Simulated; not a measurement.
# Ta: a trial structure relaxed, part 2 of 2

Aim: relax a trial structure of Ta and see where it ends.

DFT PBE, scalar-relativistic, plane waves, PAW. The steps go on from the part before.

### 4 Final relaxation

The end of the coarse run is the new start.

File input.yaml:

```yaml
crystal:
  lattice:
    - [2.6154095793, 0.0, 0.0]
    - [0.0, 2.6154095793, 0.0]
    - [0.0, 0.0, 23.8]
  atoms:
    - { symbol: Ta, position: [0.5, 0.5, 0.2941176471] }
  periodic: [true, true, false]
basis:
  ecutwfc: 420
kpoints:
  mp_grid: { grid: [22, 22, 1] }
hamiltonian:
  xc: pbe
scf:
  occupations: { method: gaussian, width: 0.1 }
output:
  forces: true
  stress: true
  eigenvalues: true
  write_density: true
  write_potential: true
  elf: true
  volumetric_format: npy
relax:
  adjacent_minimum: "off"
  f_tol: 0.01
  max_steps: 80
  cell: { stress_2d_tol: 0.02 }
```

The run is started by

```sh
$ dft run input.yaml --threads 1 --pin off --max-ram 2048MiB --backend cpu --events-out ev --progress --plain --runs-dir out
```

The log of the run:

```text
Warning: RAYON_NUM_THREADS=1 ignored (pool sized by the plan → 1); use --threads N
Engine: dft, aarch64-unknown-linux-gnu
Pseudopotentials: kind: paw
Pseudopotential: Ta, paw, valence charge 13, recommended cutoff 420 eV (normal), Ta.paw
Functional definition: PBE
  parameter kappa = 0.804
  parameter beta = 0.06672455060314922
  exchange = pbe_x(kappa = kappa, mu = beta*pi^2/3)
  correlation = pbe_c(beta = beta)
Crystal: 1 atoms, lattice volume = 162.801 Å³
Basis set: ecut = 420 eV, 3219 PW (Γ), exchange–correlation on 36×36×320 points (8 copies of the dense FFT grid, shifted against one another)
Bands: 11, of which v1, the nominal top of the filled ones, is band 7 counted from 1 (6 counted from 0)
Symmetry: 16 space group operations
Space group: P4/mmm (ITA 123), of the structure as read, at distance tolerance 5.5e-5 Å
k-points: 78 of 484
Non-local potential: Ta, projectors of the file, l = 0: 3, l = 1: 2, l = 2: 2, l = 3: 1
PAW form: soft (Blöchl's): semilocal exchange-correlation on the pseudo side does not see the compensation charge
PAW one-centre angular grid: Ta, 590 points (default); XC on 64 Gauss nodes
Initial density: superposition of atomic densities (neutral atoms: chi_scale 0, normalization atom), corrected by the library's trained network
Initial wavefunctions: pseudopotential atomic-orbital guess
Functional: x = pbe(κ = 0.804, μ = 0.2195149727645171), c = pbe(β = 0.06672455060314922)
SCF iter   1: F=—  HF=-9929.391723 eV  |F-HF|=—  |Δ(HF+E_count)|=         —  Δρ=3.00e-3  dr2=1.35e-2  ethr=1.77e-3  ⟨swp⟩=9.7  Hψ=7827  notcnv=0
preconditioner: auto → LDOS  [metal: Δε(μ)=0.055 eV  Ē_g=5.321 eV  σ=0.100 eV  W_gap=0.30  n_scr=12 (ndim 8)  ℏωp=6.5 eV  f_vac=0.773  D(μ)=1.14/eV (n_scr^D=8)  β→1.0]
SCF iter   2: F=—  HF=-9929.392609 eV  |F-HF|=—  |Δ(HF+E_count)|=   8.86e-4  Δρ=8.55e-4  dr2=7.09e-4  ethr=1.04e-4  ⟨swp⟩=3.7  Hψ=2570  notcnv=0  defer=26
SCF iter   3: F=—  HF=-9929.393238 eV  |F-HF|=—  |Δ(HF+E_count)|=   6.30e-4  Δρ=2.45e-4  dr2=8.37e-5  ethr=5.45e-6  ⟨swp⟩=4.0  Hψ=2009  notcnv=0  defer=26
SCF iter   4: F=—  HF=-9929.393272 eV  |F-HF|=—  |Δ(HF+E_count)|=   3.33e-5  Δρ=3.91e-5  dr2=2.29e-6  ethr=6.44e-7  ⟨swp⟩=3.4  Hψ=1707  notcnv=0  defer=26
iter 5 did not close the SCF: its close was put off for the readings that it lacked (scf_convergence_deferred on its scf_iter line)
SCF iter   5: F=-9929.393276 eV  HF=-9929.393276 eV  |F-HF|=5.28e-9  |Δ(HF+E_count)|=   4.86e-6  Δρ=4.28e-6  dr2=5.49e-8  ethr=1.76e-8  ⟨swp⟩=3.6  Hψ=1578  notcnv=0  defer=26
iter 6 did not close the SCF: its close was put off until two iterations running show no level that it waits for move by more than its bar (scf_convergence_deferred on its scf_iter line)
SCF iter   6: F=-9929.393276 eV  HF=-9929.393276 eV  |F-HF|=3.10e-9  |Δ(HF+E_count)|=   1.47e-8  Δρ=1.46e-6  dr2=5.65e-9  ethr=4.22e-10  ⟨swp⟩=20.0  Hψ=10552  notcnv=0
SCF iter   7: F=-9929.393276 eV  HF=-9929.393276 eV  |F-HF|=1.81e-9  |Δ(HF+E_count)|=   3.77e-9  Δρ=4.14e-7  dr2=2.48e-10  ethr=4.35e-11  ⟨swp⟩=9.9  Hψ=5923  notcnv=0
SCF 1 converged in 7 iterations: F = -9929.393276 eV  dr2 = 2.48e-10
relax step   1: F+E_penalty+E_count = -9929.39327639 eV  Δ(F+E_penalty+E_count) = +0.000e0 eV  max|allowed force component| = 0.000e0 eV/Å  Δτ_max = 0.0000 Å  P = -1.179 N/m  Ω = 162.801 Å³  fix = [c, alpha, beta]  reactions: c -0.000 N/m  (7 SCF iters, dr2 threshold 1.00e-7 eV, accepted)
Crystal: 1 atoms, lattice volume = 159.721 Å³
Basis set: ecut = 420 eV, 3179 PW (Γ), exchange–correlation on 36×36×320 points (8 copies of the dense FFT grid, shifted against one another)
Initial density: handed on by an earlier stage of this run
Initial wavefunctions: those handed on with the density
iter 1 solved again at ethr=1.93e-5 eV; its pass at ethr=3.10e-3 eV (dr2=2.52e-3 eV) is discarded
SCF iter   1: F=—  HF=-9929.397757 eV  |F-HF|=—  |Δ(HF+E_count)|=         —  Δρ=6.83e-4  dr2=2.58e-3  ethr=1.93e-5  ⟨swp⟩=3.5  Hψ=8081  notcnv=0
preconditioner: auto → LDOS  [metal: Δε(μ)=0.087 eV  Ē_g=5.506 eV  σ=0.100 eV  W_gap=0.45  n_scr=12 (ndim 8)  ℏωp=6.6 eV  f_vac=0.769  D(μ)=0.99/eV (n_scr^D=8)  β→1.0]
SCF iter   2: F=—  HF=-9929.397036 eV  |F-HF|=—  |Δ(HF+E_count)|=   7.21e-4  Δρ=3.03e-4  dr2=9.52e-5  ethr=1.93e-5  ⟨swp⟩=2.2  Hψ=1160  notcnv=0
SCF iter   3: F=—  HF=-9929.397135 eV  |F-HF|=—  |Δ(HF+E_count)|=   9.95e-5  Δρ=5.31e-5  dr2=1.91e-5  ethr=7.32e-7  ⟨swp⟩=3.5  Hψ=1579  notcnv=0
SCF iter   4: F=—  HF=-9929.397133 eV  |F-HF|=—  |Δ(HF+E_count)|=   1.78e-6  Δρ=1.75e-5  dr2=1.87e-6  ethr=1.47e-7  ⟨swp⟩=2.2  Hψ=1164  notcnv=0
SCF iter   5: F=-9929.397133 eV  HF=-9929.397133 eV  |F-HF|=4.00e-8  |Δ(HF+E_count)|=   1.93e-7  Δρ=3.62e-6  dr2=9.11e-8  ethr=7.69e-10  ⟨swp⟩=19.0  Hψ=9945  notcnv=0
SCF 2 converged in 5 iterations: F = -9929.397133 eV  dr2 = 9.11e-8
relax step   2: F+E_penalty+E_count = -9929.39713305 eV  Δ(F+E_penalty+E_count) = -3.857e-3 eV  max|allowed force component| = 0.000e0 eV/Å  Δτ_max = 0.0000 Å  P = +0.281 N/m  Ω = 159.721 Å³  energy of the carried Pulay correction = +1.152e-4 eV  fix = [c, alpha, beta]  reactions: c +0.000 N/m  (5 SCF iters, dr2 threshold 1.00e-7 eV, accepted)
Crystal: 1 atoms, lattice volume = 160.307 Å³
Basis set: ecut = 420 eV, 3187 PW (Γ), exchange–correlation on 36×36×320 points (8 copies of the dense FFT grid, shifted against one another)
iter 1 solved again at ethr=6.72e-7 eV; its pass at ethr=3.10e-3 eV (dr2=8.73e-5 eV) is discarded
SCF iter   1: F=—  HF=-9929.397324 eV  |F-HF|=—  |Δ(HF+E_count)|=         —  Δρ=1.32e-4  dr2=9.62e-5  ethr=6.72e-7  ⟨swp⟩=4.4  Hψ=7540  notcnv=0
preconditioner: auto → LDOS  [metal: Δε(μ)=0.065 eV  Ē_g=5.463 eV  σ=0.100 eV  W_gap=0.34  n_scr=12 (ndim 8)  ℏωp=6.6 eV  f_vac=0.769  D(μ)=1.02/eV (n_scr^D=8)  β→1.0]
SCF iter   2: F=—  HF=-9929.397313 eV  |F-HF|=—  |Δ(HF+E_count)|=   1.13e-5  Δρ=6.03e-5  dr2=3.93e-6  ethr=6.72e-7  ⟨swp⟩=2.4  Hψ=1104  notcnv=0
SCF iter   3: F=—  HF=-9929.397319 eV  |F-HF|=—  |Δ(HF+E_count)|=   6.18e-6  Δρ=1.10e-5  dr2=8.91e-7  ethr=3.02e-8  ⟨swp⟩=3.1  Hψ=1311  notcnv=0
SCF iter   4: F=-9929.397319 eV  HF=-9929.397319 eV  |F-HF|=3.66e-8  |Δ(HF+E_count)|=   3.27e-8  Δρ=3.34e-6  dr2=8.59e-8  ethr=7.69e-10  ⟨swp⟩=18.2  Hψ=9472  notcnv=0
SCF 3 converged in 4 iterations: F = -9929.397319 eV  dr2 = 8.59e-8
relax step   3: F+E_penalty+E_count = -9929.39731875 eV  Δ(F+E_penalty+E_count) = -1.857e-4 eV  max|allowed force component| = 0.000e0 eV/Å  Δτ_max = 0.0000 Å  P = -0.009 N/m  Ω = 160.307 Å³  energy of the carried Pulay correction = +9.311e-5 eV  fix = [c, alpha, beta]  reactions: c -0.000 N/m  (4 SCF iters, dr2 threshold 1.00e-7 eV, accepted)
Initial wavefunctions: pseudopotential atomic-orbital guess (no wavefunctions were taken with the density)
iter 1 solved again at ethr=1.67e-7 eV; its pass at ethr=3.10e-3 eV (dr2=2.17e-5 eV) is discarded
SCF iter   1: F=—  HF=-9929.397214 eV  |F-HF|=—  |Δ(HF+E_count)|=         —  Δρ=1.12e-5  dr2=1.14e-7  ethr=1.67e-7  ⟨swp⟩=6.5  Hψ=12000  notcnv=0
preconditioner: auto → LDOS  [metal: Δε(μ)=0.072 eV  Ē_g=5.466 eV  σ=0.100 eV  W_gap=0.37  n_scr=12 (ndim 8)  ℏωp=6.6 eV  f_vac=0.769  D(μ)=1.02/eV (n_scr^D=8)  β→1.0]
SCF iter   2: F=—  HF=-9929.397232 eV  |F-HF|=—  |Δ(HF+E_count)|=   1.85e-5  Δρ=1.81e-6  dr2=4.97e-9  ethr=8.80e-10  ⟨swp⟩=3.7  Hψ=1865  notcnv=0
SCF iter   3: F=—  HF=-9929.397232 eV  |F-HF|=—  |Δ(HF+E_count)|=   2.39e-8  Δρ=5.68e-7  dr2=1.59e-9  ethr=3.83e-11  ⟨swp⟩=3.6  Hψ=1761  notcnv=0
SCF iter   4: F=—  HF=-9929.397232 eV  |F-HF|=—  |Δ(HF+E_count)|=   2.93e-9  Δρ=1.50e-7  dr2=3.25e-11  ethr=1.22e-11  ⟨swp⟩=2.9  Hψ=1341  notcnv=0
SCF iter   5: F=-9929.397232 eV  HF=-9929.397232 eV  |F-HF|=1.75e-10  |Δ(HF+E_count)|=  1.07e-10  Δρ=2.85e-8  dr2=1.28e-12  ethr=1.00e-12  ⟨swp⟩=13.4  Hψ=7389  notcnv=0
SCF 4 converged in 5 iterations: F = -9929.397232 eV  dr2 = 1.28e-12
relax step   4: F+E_penalty+E_count = -9929.39723205 eV  Δ(F+E_penalty+E_count) = +8.669e-5 eV  max|allowed force component| = 0.000e0 eV/Å  Δτ_max = 0.0000 Å  P = -0.011 N/m  Ω = 160.307 Å³  fix = [c, alpha, beta]  reactions: c -0.000 N/m  stress off target by 1.14e-2 N/m on what of the cell is left free  SCF on the basis re-selected at this cell (its energy is not comparable with the rows above)  (5 SCF iters)
basis re-selected at this cell: Δ(F+E_penalty+E_count) = +8.669e-5 eV, ΔP = -0.002 N/m vs the last step (what re-selecting the basis moved, of the pressure what is left beyond the Pulay correction that the steps carried, after the strain that the cell walked since its last selection, with what the two solves' SCF thresholds leave and, on support functions, any second-order correction that the steps lacked; it is no measure of the basis error at this ecutwfc). This SCF's stress stands 1.14e-2 N/m from its target on what of the cell is left free (relax.cell.stress_2d_tol is 2.00e-2 N/m) and its largest allowed force component is 0.00e0 eV/Å (relax.f_tol is 1.00e-2 eV/Å): within both
WARN: The output density's exchange-correlation potential varies sharply where the density is thin. Do not read a vacuum level from v_tot or v_xc, or from such a field of the output density. On a cell that repeats whose density bears no net charge and no dipole along the vacuum's axis use v_es (v_loc + v_h of the components); under efield.dipole_correction with no amplitude use v_es + v_field, which holds any external_charges[].barrier, or the levels of the report's work_function block, which leave it out; under a non-zero efield.amplitude the vacuum is tilted and has no level; on a cell that repeats and bears such a dipole with no correction it is tilted too, and efield.dipole_correction with no amplitude gives each side of its ramp a level where efield: is served; in a cell that repeats whose density bears a net charge (total_charge, or a fill off its count) it is curved and has none; of a slab under crystal.periodic whose density bears no net charge use v_es, which has a level on each side, short of where the two are joined; of another it falls or rises all the way out and has none; of a slab beside external_charges read slab_vacuum_level instead, which it has where they leave it neutral. The grid or the basis barely resolves most such structure, and the values can differ between equally converged runs; as a rule a tighter scf.convergence.dr2_threshold does not remove it. Where the density itself ripples (under the LDA too) a higher basis.ecutwfc lessens it. The files hold the spikes' plane waves up to the density's cutoff. Files: v_tot_of_output_density and the like, and their columns of v_z.tsv (output.write_potential); v_xc_of_output_density and the like, and their columns of v_comp_z.tsv (output.write_potential_components). Measured: with its Gaussian average of σ = 0.25 Å subtracted twice, the exchange-correlation potential is over 0.1 eV at 2 of the grid points where the equally averaged density (valence and model cores) is under 1e-3 e/Å³, and 0.118 eV at the most among them, at an averaged density of 1.0e-9 e/Å³. See output.write_potential in the manual, Limitations
SCF converged after 5 iterations
Free energy (F): -9929.397232 eV
Harris-Foulkes:  -9929.397232 eV  (|F-HF|=1.75e-10)
Internal energy: -9929.392142 eV  (E = F + TS)
E sigma→0 (E₀):  -9929.394687 eV
Entropy (-TS):   -0.005090 eV (-5.090 meV/atom)
Fermi energy:    -4.918866 eV
--- Per-component energies (eV) ---
  E_band       = -412.857060
  E_kinetic    = 364.647288
  E_local      = -12764.942743  (includes V_loc(G=0)·N_el)
  E_nonlocal   = 16.547648
  E_hartree    = 6142.445414
  E_xc         = -216.197767
  E_vxc        = -201.010439  (∫ρ·V_xc dr)
  E_paw        = -8396.832218  (= ΣΔE_a)
  E_vpaw       = -112.989866  (= ΣTr[D̂ρ^β])
  E_aug_tail   = 0.000144  (compensation charges beyond the density's cutoff)
  E_ewald      = 4924.940092
  E_smearing   = -0.005090  (= −TS)
  E_closure    = 0.000000  (closes the sum)
  Σ components = -9929.397232   (vs F -9929.397232, Δ=0.00e0)
--- Forces (eV/Å), atoms counted from 1 ---
  atom   1  Ta     0.00000000     0.00000000     0.00000000
  max |Σ_I F_I| component: 0.00e0 eV/Å
--- 2D stress c σ (N/m, compression-positive) ---
       -0.011441      -0.000000       0.000000
       -0.000000      -0.011441      -0.000000
        0.000000      -0.000000      -0.000000
  P = ½ c Tr σ = -0.0114 N/m
--- Band table (eV; the first three rows and the last of 78) ---
  k-point 0: bands = ["-72.6149", "-39.3157", "-38.1899", "-38.1899", "-10.8299", "-7.8448", "-5.9682", "-4.4978", "-0.3638", "-0.2923", "-0.2923"]
  k-point 1: bands = ["-72.6117", "-39.3113", "-38.2315", "-38.1865", "-10.7430", "-7.7727", "-5.9290", "-4.5227", "-0.4942", "-0.3200", "-0.2775"]
  k-point 2: bands = ["-72.6023", "-39.2984", "-38.3516", "-38.1766", "-10.4964", "-7.5542", "-5.8088", "-4.6098", "-0.8006 (-0.8009°)", "-0.2339", "-0.1888"]
  k-point 77: bands = ["-72.2983", "-39.7596", "-39.7596", "-38.8871", "-9.1703", "-5.3062", "-5.3062", "-1.7704", "3.5595", "3.5595", "4.8030"]
  ° read free of the cell's end (the report's vacuum.weakly_bound_levels)
--- Relaxed structure (3 steps of the walk, 3 accepted, 1 SCFs on fresh bases) ---
  F+E_penalty+E_count = -9929.39723205 eV   max|allowed force component| = 0.000e0 eV/Å   (the final SCF, on the basis selected at the relaxed cell)
  cell:  # Å, volume = 160.3067 Å³
    - [2.5952990315077664, 0.0, 3.5691529651343114e-227]
    - [0.0, 2.5952990315077664, -6.009901850037642e-114]
    - [3.247898196997959e-226, -5.468958482180775e-113, 23.8]
  atoms:
    - { symbol: Ta, position: [0.5, 0.5, 0.29411764710000005] }
```

Run time: 46 s. Hardware: 1 thread of Arm Neoverse V2, shared host; peak memory 0.46 GiB.

The steps of the relaxation:

```csv
step,energy from step 1 (eV/cell),largest force component (eV/Å),area (Å²)
1,0.0000,0.0000,6.840
2,-0.0039,0.0000,6.711
3,-0.0040,0.0000,6.736
4,-0.0040,0.0000,6.736
```

Step 1 is the start. The plane-wave basis is chosen anew at step 4, where the geometry repeats and the energy can jump.

```csv
,before,after
a (Å),2.615,2.595
b (Å),2.615,2.595
γ (°),90.0,90.0
area (Å²/atom),6.84,6.74
thickness between outermost nuclei (Å),0.00,0.00
shortest distance (Å),2.615,2.595
layer group,p4/mmm (No. 61),p4/mmm (No. 61)
```

Density in a lattice plane of the grid's cell (edges 2.60 and 23.80 Å, at 0.500 of the third edge), which holds Ta.

Ten even steps from '0' (0.00 e/Å³) to '9' (4.14 e/Å³):
```
000000
000000
000000
000000
000000
000000
000000
000000
000000
000000
000000
000000
000000
139993
000000
000000
000000
000000
000000
000000
```
Columns run along the first of these edges and rows up along the second, over one cell in 6 and 20 even steps from the bottom left corner. Atoms in the plane (fractional): Ta at (0.50, 0.29).

ELF in the same plane.

Ten even steps from '0' (0.00) to '9' (0.63):
```
000000
000000
000000
000000
000000
000000
000000
000000
000000
000000
000000
110001
841014
579297
842224
321012
000000
000000
000000
000000
```
Columns run along the first of these edges and rows up along the second, over one cell in 6 and 20 even steps from the bottom left corner. Atoms in the plane (fractional): Ta at (0.50, 0.29).

Both are smooth fields of the valence electrons: close to the nuclei they are not physical.

The highest ELF values outside the cores: 0.60 between the atoms, 2.1 Å from Ta; 0.53 outside the outer layer, 1.8 Å from Ta.

### 5 Variant: ecutrho_ratio 12

input.yaml: that of step 4 with these lines changed.

```diff
@@ -10,2 +10,3 @@
   ecutwfc: 420
+  ecutrho_ratio: 12
 kpoints:
@@ -18,8 +19,4 @@
   forces: true
+  eigenvalues: true
   stress: true
-  eigenvalues: true
-  write_density: true
-  write_potential: true
-  elf: true
-  volumetric_format: npy
 relax:
```

The run is started by

```sh
$ dft run input.yaml --threads 1 --pin off --max-ram 2048MiB --backend cpu --events-out ev --progress --plain --runs-dir out
```

The log of the run, shortened:

```text
Warning: RAYON_NUM_THREADS=1 ignored (pool sized by the plan → 1); use --threads N
[...]
Pseudopotentials: kind: paw
Pseudopotential: Ta, paw, valence charge 13, recommended cutoff 420 eV (normal), Ta.paw
Functional definition: PBE
[...]
Crystal: 1 atoms, lattice volume = 162.801 Å³
Basis set: ecut = 420 eV, 3219 PW (Γ), exchange–correlation on 64×64×576 points (8 copies of the dense FFT grid, shifted against one another)
Bands: 11, of which v1, the nominal top of the filled ones, is band 7 counted from 1 (6 counted from 0)
Symmetry: 16 space group operations
Space group: P4/mmm (ITA 123), of the structure as read, at distance tolerance 5.5e-5 Å
k-points: 78 of 484
[...]
SCF iter   1: F=—  HF=-9929.392377 eV  |F-HF|=—  |Δ(HF+E_count)|=         —  Δρ=3.03e-3  dr2=1.36e-2  ethr=1.77e-3  ⟨swp⟩=9.7  Hψ=7988  notcnv=0
[...]
--- 2D stress c σ (N/m, compression-positive) ---
       -0.011495       0.000000      -0.000000
        0.000000      -0.011495       0.000000
       -0.000000       0.000000      -0.000000
  P = ½ c Tr σ = -0.0115 N/m
--- Band table (eV; the first three rows and the last of 78) ---
  k-point 0: bands = ["-72.6149", "-39.3157", "-38.1899", "-38.1899", "-10.8299", "-7.8448", "-5.9682", "-4.4978", "-0.3638", "-0.2923", "-0.2923"]
[...]
  ° read free of the cell's end (the report's vacuum.weakly_bound_levels)
--- Relaxed structure (3 steps of the walk, 3 accepted, 1 SCFs on fresh bases) ---
  F+E_penalty+E_count = -9929.39723075 eV   max|allowed force component| = 0.000e0 eV/Å   (the final SCF, on the basis selected at the relaxed cell)
  cell:  # Å, volume = 160.3069 Å³
    - [2.595299976822037, -9.224894398682331e-35, -2.720707675572908e-227]
    - [-9.224894398682331e-35, 2.595299976822037, 6.009901850037642e-114]
    - [-2.47582035300054e-226, 5.468958482180775e-113, 23.8]
  atoms:
    - { symbol: Ta, position: [0.49999999999999994, 0.49999999999999994, 0.2941176471] }
```

Run time: 49 s. Hardware: 1 thread of Arm Neoverse V2, shared host; peak memory 0.7 GiB.

| run | ending | energy change | gap (eV) | force (eV/Å) | cycles | time |
| --- | --- | --- | --- | --- | --- | --- |
| step 4 | converged | 0 | 0.00 | 0.00 | - | 46 s |
| variant | converged | 0.0 meV/atom | 0.00 | 0.00 | - | 49 s |

Changing the numerical grids leaves the energy as it was (0.0 meV/atom).

### 6 Summary of results

What follows sums up all 2 parts.

```
                              quantity                                value
symmetry at the end (tolerance 0.05 Å)          layer group p4/mmm (No. 61)
                          relaxed cell  a = 2.595 Å, b = 2.595 Å, γ = 90.0°
                                  area                         6.74 Å²/atom
    thickness between outermost nuclei                               0.00 Å
        energy over the standard state                        +2.86 eV/atom
                       gap on the mesh                         none (metal)
```

The layer group p4/mmm (No. 61) is kept, at nearly the size of the first guess. It lies above the element's standard state, so it is metastable at best. No finished test with a distortion of lower symmetry is shown, so the end may be a saddle point. The runs treat Ta without spin-orbit coupling. The last relaxation has no spin, and with this many d or unpaired electrons a magnetic state may lie lower.
